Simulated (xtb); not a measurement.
**GaICl2 (GaCl2I): a first try and a second**

Aim: the energy of GaICl2 (GaCl2I) at GFN2-xTB.

The results are computed with xtb 6.7.1.

4 further runs of the same task are left out: 3 that didn't finish, 1 set aside as unsound or not needed.

**1. The molecule**

GaICl2: 4 atoms, total charge 0, spin state singlet. As SMILES, `[Cl][Ga]([Cl])[I]`. Geometry: a GFN2-xTB relaxation, a rough one for these elements and not checked as a minimum.

Bond lengths: Ga1–Cl2 2.080 Å, Ga1–Cl3 2.078 Å, Ga1–I4 2.505 Å. Angles: Cl2–Ga1–Cl3 123.6°, Cl2–Ga1–I4 118.1°, Cl3–Ga1–I4 118.3°.

**2. Try one**

Contents of .CHRG:

```
0
```

Contents of .UHF:

```
0
```

Contents of coord:

```
$coord
      0.128161225772      0.220379860654      0.001738548035  ga
      4.054577475736      0.047318742161      0.021712953172  cl
     -1.897965330529      3.584149054271     -0.034449707252  cl
     -2.284754473718     -3.851847657086      0.010998206045  i
$end
```

The run is started by

```sh
$ xtb --iterations 3 --gfn2 --parallel 1 -- coord > xtb.out
```

The program printed:

```text
* xtb version 6.7.1
   ID    Z sym.   atoms
    1   31 ga     1
    2   17 cl     2, 3
    3   53 i      4

           -------------------------------------------------
          |                Calculation Setup                |
           -------------------------------------------------

          program call               : xtb --iterations 3 --gfn2 --parallel 1 -- coord
          coordinate file            : coord
          omp threads                :                     1

           -------------------------------------------------
          |                 G F N 2 - x T B                 |
           -------------------------------------------------

[... 2 lines left out ...]
        zeta-weighting                 0.500000
[... 34 lines left out ...]
          :  -> SCF convergence          0.1000000E-05 Eh   :
          :  -> wf. convergence          0.1000000E-03 e    :
[... 10 lines left out ...]
   *** convergence criteria cannot be satisfied within 3 iterations ***
[... 16 lines left out ...]
 SCC (total)                   0 d,  0 h,  0 min,  0.035 sec
 SCC setup                      ...        0 min,  0.000 sec (  0.519%)
 Dispersion                     ...        0 min,  0.000 sec (  0.118%)
 classical contributions        ...        0 min,  0.000 sec (  0.058%)
 integral evaluation            ...        0 min,  0.007 sec ( 18.757%)
 iterations                     ...        0 min,  0.006 sec ( 16.489%)
 molecular gradient             ...        0 min,  0.022 sec ( 63.242%)
 printout                       ...        0 min,  0.000 sec (  0.721%)

########################################################################
[ERROR] Program stopped due to fatal error
-3- Single point calculation terminated
-2- xtb_calculator_singlepoint: Electronic structure method terminated
-1- scf: Self consistent charge iterator did not converge
########################################################################
```

Standard error:

```text
ERROR STOP
Error termination. Backtrace:
abnormal termination of xtb
```

Run time: 0.81 s. Hardware: 1 thread of Intel Xeon at 2.50GHz (Skylake/Cascade Lake), shared host.

**3. Reading the log**

No converged result was reached.

The log says `1- scf: Self consistent charge iterator did not converge`. In place of `xtb --iterations 3 --gfn2 --parallel 1 -- coord > xtb.out` the sound input has `xtb mol.coord --iterations 20 --gfn 2 --scc | tee out.txt`. 

**4. The mended input**

.CHRG is that of step 2.

.UHF is that of step 2.

Contents of mol.coord:

```
$coord
      0.128161225772      0.220379860654      0.001738548035  ga
      4.054577475736      0.047318742161      0.021712953172  cl
     -1.897965330529      3.584149054271     -0.034449707252  cl
     -2.284754473718     -3.851847657086      0.010998206045  i
$end
```

The run is started by

```sh
$ xtb mol.coord --iterations 20 --gfn 2 --scc | tee out.txt
```

The program printed (excerpt; [...] marks lines left out):

```text
* xtb version 6.7.1
[...]
          :  # basis functions                  40          :
[...]
          :  # electrons                        24          :
[...]
          :  Hamiltonian                  GFN2-xTB          :
[...]
          :  net charge                          0          :
          :  unpaired electrons                  0          :
[...]
   *** convergence criteria satisfied after 15 iterations ***
[...]
         ::                     SUMMARY                     ::
         :::::::::::::::::::::::::::::::::::::::::::::::::::::
         :: total energy             -14.315490654697 Eh    ::
         :: gradient norm              0.000907384148 Eh/a0 ::
         :: HOMO-LUMO gap              3.860711656363 eV    ::
         ::.................................................::
         :: SCC energy               -14.331069584063 Eh    ::
         :: -> isotropic ES            0.009321716963 Eh    ::
         :: -> anisotropic ES         -0.003790027204 Eh    ::
         :: -> anisotropic XC         -0.018102876751 Eh    ::
         :: -> dispersion             -0.004472962085 Eh    ::
         :: repulsion energy           0.015578929367 Eh    ::
         :: add. restraining           0.000000000000 Eh    ::
         :: total charge              -0.000000000000 e     ::
         :::::::::::::::::::::::::::::::::::::::::::::::::::::
[...]
        12        2.0000           -0.4570486             -12.4369 (HOMO)
        13                         -0.3151701              -8.5762 (LUMO)
[...]
molecular dipole:
                 x           y           z       tot (Debye)
 q only:       -0.136      -0.223       0.001
   full:        0.965       1.635      -0.003       4.826
molecular quadrupole (traceless):
[...]
          | TOTAL ENERGY              -14.315490654697 Eh   |
          | GRADIENT NORM               0.000907384148 Eh/α |
          | HOMO-LUMO GAP               3.860711656363 eV   |
           -------------------------------------------------
[...]
```

Standard error:

```text
normal termination of xtb
```

Run time: 0.46 s. Hardware: 1 thread of Intel Xeon at 2.50GHz (Skylake/Cascade Lake), shared host.

**5. Outcome**

At GFN2-xTB:

| quantity | value |
| --- | --- |
| total energy | -14.31549 Eh |
| dipole moment | 4.83 D |
| HOMO energy | -12.44 eV |
| LUMO energy | -8.58 eV |
| HOMO–LUMO gap | 3.86 eV |
| dispersion energy | -11.74 kJ/mol |
| mean polarisability (D4 model) | 96.9 bohr³ |
